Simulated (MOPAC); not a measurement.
# C6H14O2 (SMILES OCCCCCCO) at 6 levels

Aim: a comparison of 6 runs (MNDO, MNDOD, PM3, PM6, PM6-ORG, RM1) of C6H14O2. 

The results are computed with MOPAC 23.2.5.

7 further runs of the same task are left out: 3 that didn't finish, 4 set aside as unsound or not needed.

## (1) Starting point

C6H14O2 has 22 atoms, charge 0, and is taken as a singlet. SMILES: `OCCCCCCO`. The shape is that of a GFN2-xTB optimisation. This is one conformer, not always the lowest.

Some bond lengths: O1–C2 1.408 Å, C2–C3 1.530 Å, C3–C4 1.527 Å, C4–C5 1.529 Å, C5–C6 1.527 Å, C6–C7 1.530 Å, C7–O8 1.408 Å, O1–H9 0.964 Å, C2–H10 1.092 Å, C2–H11 1.101 Å, C3–H12 1.092 Å, C3–H13 1.093 Å, C4–H14 1.092 Å, C4–H15 1.092 Å, C5–H16 1.092 Å, C5–H17 1.092 Å. Some angles: O1–C2–C3 112.8°, C2–C3–C4 111.5°, C3–C4–C5 113.4°, C4–C5–C6 113.4°, C5–C6–C7 111.5°, C6–C7–O8 112.9°, O1–C2–H10 105.3°, O1–C2–H11 110.4°, C3–C2–H10 110.2°, C3–C2–H11 109.6°.

## (2) Energy and forces at MNDO (run 1)

File job.mop:

```
MNDO SINGLET 1SCF DISP BONDS GRADIENTS AUX(PRECISION=6) T=10M THREADS=1
C6H14O2

O -1.478640 1 -3.661490 1 0.575620 1
C -1.359740 1 -2.410900 1 1.211110 1
C -0.429260 1 -1.452200 1 0.466080 1
C -0.292210 1 -0.121720 1 1.202030 1
C 0.740700 1 0.815460 1 0.574570 1
C 0.340290 1 1.319530 1 -0.809560 1
C 1.329700 1 2.362260 1 -1.333680 1
O 0.969520 1 2.871990 1 -2.595480 1
H -1.805640 1 -3.524300 1 -0.320430 1
H -0.960100 1 -2.628840 1 2.204230 1
H -2.349750 1 -1.945860 1 1.332680 1
H 0.551150 1 -1.922690 1 0.365750 1
H -0.828460 1 -1.285110 1 -0.537740 1
H 0.003950 1 -0.323890 1 2.233790 1
H -1.263260 1 0.377810 1 1.230060 1
H 1.701900 1 0.300670 1 0.507720 1
H 0.873540 1 1.676580 1 1.233360 1
H -0.653630 1 1.770070 1 -0.766730 1
H 0.303200 1 0.485510 1 -1.515190 1
H 1.351930 1 3.228490 1 -0.668160 1
H 2.340210 1 1.927840 1 -1.368540 1
H 0.914610 1 2.140790 1 -3.221480 1
```

The run is started by

```
$ mopac job.mop
```

job.out:

```text
MOPAC v23.2.5
MNDO CALCULATION RESULTS
[...]
           Empirical Formula: C6 H14 O2  =    22 atoms
      MOLECULAR POINT GROUP   :   C2
[...]
     SCF FIELD WAS ACHIEVED
[...]
                              SUM =       -116.94540 KCAL/MOL = FINAL HEAT OF FORMATION
          TOTAL ENERGY            =      -1611.75913 EV
          ELECTRONIC ENERGY       =      -6961.00345 EV
          CORE-CORE REPULSION     =       5349.24432 EV
          COSMO AREA              =        175.06 SQUARE ANGSTROMS
          COSMO VOLUME            =        166.66 CUBIC ANGSTROMS
          GRADIENT NORM           =        105.26108          =       22.44174 PER ATOM
          IONIZATION POTENTIAL    =         11.291668 EV
          HOMO LUMO ENERGIES (EV) =        -11.292  3.127
          NO. OF FILLED LEVELS    =         25
          MOLECULAR WEIGHT        =        118.1754         POINT GROUP:  C2
[...]
                             CARTESIAN COORDINATES
   1    O       -1.478640000    -3.661490000     0.575620000
   2    C       -1.359740000    -2.410900000     1.211110000
   3    C       -0.429260000    -1.452200000     0.466080000
   4    C       -0.292210000    -0.121720000     1.202030000
   5    C        0.740700000     0.815460000     0.574570000
   6    C        0.340290000     1.319530000    -0.809560000
   7    C        1.329700000     2.362260000    -1.333680000
   8    O        0.969520000     2.871990000    -2.595480000
   9    H       -1.805640000    -3.524300000    -0.320430000
  10    H       -0.960100000    -2.628840000     2.204230000
  11    H       -2.349750000    -1.945860000     1.332680000
  12    H        0.551150000    -1.922690000     0.365750000
  13    H       -0.828460000    -1.285110000    -0.537740000
[...]
              NET ATOMIC CHARGES AND DIPOLE CONTRIBUTIONS
  ATOM NO.   TYPE          CHARGE      No. of ELECS.   s-Pop       p-Pop
    1          O          -0.316605        6.3166     1.83136     4.48524
    2          C           0.144862        3.8551     1.21374     2.64140
    3          C          -0.051910        4.0519     1.21564     2.83627
    4          C          -0.007849        4.0078     1.20919     2.79866
    5          C          -0.007887        4.0079     1.20919     2.79870
    6          C          -0.051899        4.0519     1.21567     2.83623
    7          C           0.144869        3.8551     1.21378     2.64135
    8          O          -0.316573        6.3166     1.83144     4.48514
    9          H           0.171773        0.8282     0.82823
   10          H           0.027402        0.9726     0.97260
   11          H          -0.011682        1.0117     1.01168
   12          H           0.020728        0.9793     0.97927
[...]
 DIPOLE           X         Y         Z       TOTAL
 POINT-CHG.     0.111     0.169     0.427     0.472
 HYBRID        -0.149    -0.232    -0.595     0.655
 SUM           -0.038    -0.063    -0.168     0.183
[...]
 * JOB ENDED NORMALLY *
[...]
```

It took 0.04 s on 1 thread of Arm Neoverse N1, shared host.

## (3) Energy and one-electron properties at MNDOD (run 2)

job.mop: that of step 2 with these lines changed.

```diff
@@ -1,3 +1,3 @@
-MNDO SINGLET 1SCF DISP BONDS GRADIENTS AUX(PRECISION=6) T=10M THREADS=1
-C6H14O2
+MNDOD ITRY=70 1SCF SHIFT=20 DENSITY DISP CHARGE=0 AUX(PRECISION=9) THREADS=1
+C6H14O2 properties
```

The run is started by

```
$ mopac job.mop
```

job.out:

```text
MOPAC v23.2.5
MNDOD CALCULATION RESULTS
[...]
           Empirical Formula: C6 H14 O2  =    22 atoms
      MOLECULAR POINT GROUP   :   C2
[...]
     SCF FIELD WAS ACHIEVED
[...]
                              SUM =       -116.84079 KCAL/MOL = FINAL HEAT OF FORMATION
          TOTAL ENERGY            =      -1611.75290 EV
          ELECTRONIC ENERGY       =      -6960.70305 EV
          CORE-CORE REPULSION     =       5348.95014 EV
          COSMO AREA              =        175.06 SQUARE ANGSTROMS
          COSMO VOLUME            =        166.66 CUBIC ANGSTROMS
          IONIZATION POTENTIAL    =         11.291470 EV
          HOMO LUMO ENERGIES (EV) =        -11.291  3.127
          NO. OF FILLED LEVELS    =         25
          MOLECULAR WEIGHT        =        118.1754         POINT GROUP:  C2
[...]
                             CARTESIAN COORDINATES
   1    O       -1.478640000    -3.661490000     0.575620000
   2    C       -1.359740000    -2.410900000     1.211110000
   3    C       -0.429260000    -1.452200000     0.466080000
   4    C       -0.292210000    -0.121720000     1.202030000
   5    C        0.740700000     0.815460000     0.574570000
   6    C        0.340290000     1.319530000    -0.809560000
   7    C        1.329700000     2.362260000    -1.333680000
   8    O        0.969520000     2.871990000    -2.595480000
   9    H       -1.805640000    -3.524300000    -0.320430000
  10    H       -0.960100000    -2.628840000     2.204230000
  11    H       -2.349750000    -1.945860000     1.332680000
  12    H        0.551150000    -1.922690000     0.365750000
  13    H       -0.828460000    -1.285110000    -0.537740000
[...]
              NET ATOMIC CHARGES AND DIPOLE CONTRIBUTIONS
  ATOM NO.   TYPE          CHARGE      No. of ELECS.   s-Pop       p-Pop
    1          O          -0.316625        6.3166     1.83137     4.48525
    2          C           0.144840        3.8552     1.21376     2.64140
    3          C          -0.051889        4.0519     1.21566     2.83623
    4          C          -0.007864        4.0079     1.20922     2.79865
    5          C          -0.007905        4.0079     1.20921     2.79869
    6          C          -0.051876        4.0519     1.21569     2.83618
    7          C           0.144846        3.8552     1.21381     2.64134
    8          O          -0.316593        6.3166     1.83145     4.48514
    9          H           0.171784        0.8282     0.82822
   10          H           0.027410        0.9726     0.97259
   11          H          -0.011667        1.0117     1.01167
   12          H           0.020725        0.9793     0.97927
[...]
 DIPOLE           X         Y         Z       TOTAL
 POINT-CHG.     0.111     0.169     0.427     0.472
 HYBRID        -0.149    -0.232    -0.595     0.655
 SUM           -0.038    -0.063    -0.168     0.183
[...]
 * JOB ENDED NORMALLY *
[...]
```

Run time: 0.04 s. Hardware: 1 thread of Arm Neoverse N1, shared host.

Atomic charges (e):

```
atom  program's own
  O1         -0.317
  C2         +0.145
  C3         -0.052
  C4         -0.008
  C5         -0.008
  C6         -0.052
  C7         +0.145
  O8         -0.317
  H9         +0.172
 H10         +0.027
 H11         -0.012
 H12         +0.021
 H13         +0.005
 H14         +0.010
 H15         +0.009
 H16         +0.009
 H17         +0.010
 H18         +0.021
 H19         +0.005
 H20         +0.027
 H21         -0.012
 H22         +0.172
```

Runs 3 to 5 aren't shown in full; the table further down has their settings and results.

## (4) Energy and gradient at RM1 (run 6)

File c6h14o2.mop:

```
RM1 GRADIENTS BONDS 1SCF DISP THREADS=1 AUX(PRECISION=6)
RM1 gradient
OCCCCCCO
O     -1.478640 1    -3.661490 1     0.575620 1
C     -1.359740 1    -2.410900 1     1.211110 1
C     -0.429260 1    -1.452200 1     0.466080 1
C     -0.292210 1    -0.121720 1     1.202030 1
C      0.740700 1     0.815460 1     0.574570 1
C      0.340290 1     1.319530 1    -0.809560 1
C      1.329700 1     2.362260 1    -1.333680 1
O      0.969520 1     2.871990 1    -2.595480 1
H     -1.805640 1    -3.524300 1    -0.320430 1
H     -0.960100 1    -2.628840 1     2.204230 1
H     -2.349750 1    -1.945860 1     1.332680 1
H      0.551150 1    -1.922690 1     0.365750 1
H     -0.828460 1    -1.285110 1    -0.537740 1
H      0.003950 1    -0.323890 1     2.233790 1
H     -1.263260 1     0.377810 1     1.230060 1
H      1.701900 1     0.300670 1     0.507720 1
H      0.873540 1     1.676580 1     1.233360 1
H     -0.653630 1     1.770070 1    -0.766730 1
H      0.303200 1     0.485510 1    -1.515190 1
H      1.351930 1     3.228490 1    -0.668160 1
H      2.340210 1     1.927840 1    -1.368540 1
H      0.914610 1     2.140790 1    -3.221480 1
```

The run is started by

```
$ mopac c6h14o2.mop
```

c6h14o2.out:

```text
MOPAC v23.2.5
RM1 CALCULATION RESULTS
[...]
           Empirical Formula: C6 H14 O2  =    22 atoms
      MOLECULAR POINT GROUP   :   C2
[...]
     SCF FIELD WAS ACHIEVED
[...]
                              SUM =       -113.86549 KCAL/MOL = FINAL HEAT OF FORMATION
          TOTAL ENERGY            =      -1584.93131 EV
          ELECTRONIC ENERGY       =      -6967.79999 EV
          CORE-CORE REPULSION     =       5382.86868 EV
          COSMO AREA              =        175.06 SQUARE ANGSTROMS
          COSMO VOLUME            =        166.66 CUBIC ANGSTROMS
          GRADIENT NORM           =         62.85711          =       13.40118 PER ATOM
          IONIZATION POTENTIAL    =         10.915013 EV
          HOMO LUMO ENERGIES (EV) =        -10.915  3.466
          NO. OF FILLED LEVELS    =         25
          MOLECULAR WEIGHT        =        118.1754         POINT GROUP:  C2
[...]
                             CARTESIAN COORDINATES
   1    O       -1.478640000    -3.661490000     0.575620000
   2    C       -1.359740000    -2.410900000     1.211110000
   3    C       -0.429260000    -1.452200000     0.466080000
   4    C       -0.292210000    -0.121720000     1.202030000
   5    C        0.740700000     0.815460000     0.574570000
   6    C        0.340290000     1.319530000    -0.809560000
   7    C        1.329700000     2.362260000    -1.333680000
   8    O        0.969520000     2.871990000    -2.595480000
   9    H       -1.805640000    -3.524300000    -0.320430000
  10    H       -0.960100000    -2.628840000     2.204230000
  11    H       -2.349750000    -1.945860000     1.332680000
  12    H        0.551150000    -1.922690000     0.365750000
  13    H       -0.828460000    -1.285110000    -0.537740000
[...]
              NET ATOMIC CHARGES AND DIPOLE CONTRIBUTIONS
  ATOM NO.   TYPE          CHARGE      No. of ELECS.   s-Pop       p-Pop
    1          O          -0.332332        6.3323     1.85463     4.47771
    2          C           0.030622        3.9694     1.16866     2.80072
    3          C          -0.177983        4.1780     1.17492     3.00306
    4          C          -0.113945        4.1139     1.16416     2.94979
    5          C          -0.114001        4.1140     1.16416     2.94985
    6          C          -0.177949        4.1779     1.17494     3.00300
    7          C           0.030625        3.9694     1.16871     2.80067
    8          O          -0.332263        6.3323     1.85470     4.47756
    9          H           0.191164        0.8088     0.80884
   10          H           0.083683        0.9163     0.91632
   11          H           0.043284        0.9567     0.95672
   12          H           0.080526        0.9195     0.91947
[...]
 DIPOLE           X         Y         Z       TOTAL
 POINT-CHG.     0.181     0.276     0.703     0.776
 HYBRID        -0.167    -0.259    -0.665     0.733
 SUM            0.014     0.017     0.038     0.044
[...]
 * JOB ENDED NORMALLY *
[...]
```

It took 0.04 s on 1 thread of Arm Neoverse N1, shared host.

## (5) Overview of the runs

```csv
run,level,task,keywords,partner,heat of formation (kcal/mol),dipole moment (D),HOMO energy (eV),LUMO energy (eV),wall time
1,MNDO,gradient,BONDS DISP,base,-116.95,0.18,-11.29,3.13,0.04 s
2,MNDOD,properties,DENSITY DISP,gas phase,-116.84,0.18,-11.29,3.13,0.04 s
3,PM3,gradient,BONDS DISP,base,-118.02,0.24,-11.16,2.93,0.04 s
4,PM6,gradient,BONDS DISP,base,-114.26,0.31,-10.51,2.72,0.04 s
5,PM6-ORG,gradient,BONDS DISP,base,-113.75,0.09,-11.10,2.65,0.06 s
6,RM1,gradient,BONDS DISP,base,-113.87,0.04,-10.91,3.47,0.04 s
```

## (6) Outcome

```
                                        quantity            value
                             run 6: total energy     -58.24515 Eh
                            run 6: dipole moment           0.04 D
                              run 6: HOMO energy        -10.91 eV
                              run 6: LUMO energy          3.47 eV
                            run 6: HOMO–LUMO gap         14.38 eV
run 6: heat of formation at this unrelaxed shape  -113.9 kcal/mol
                 run 6: largest force on an atom       0.822 eV/Å
```

The dipole moment (its size) runs from 0.04 D (RM1) to 0.31 D (PM6). The HOMO–LUMO gap runs from 13.23 eV (PM6) to 14.42 eV (MNDO). Force-field and semi-empirical energies have zeros of their own, so their totals don't compare. All runs together took 0.26 s, the longest 0.06 s.
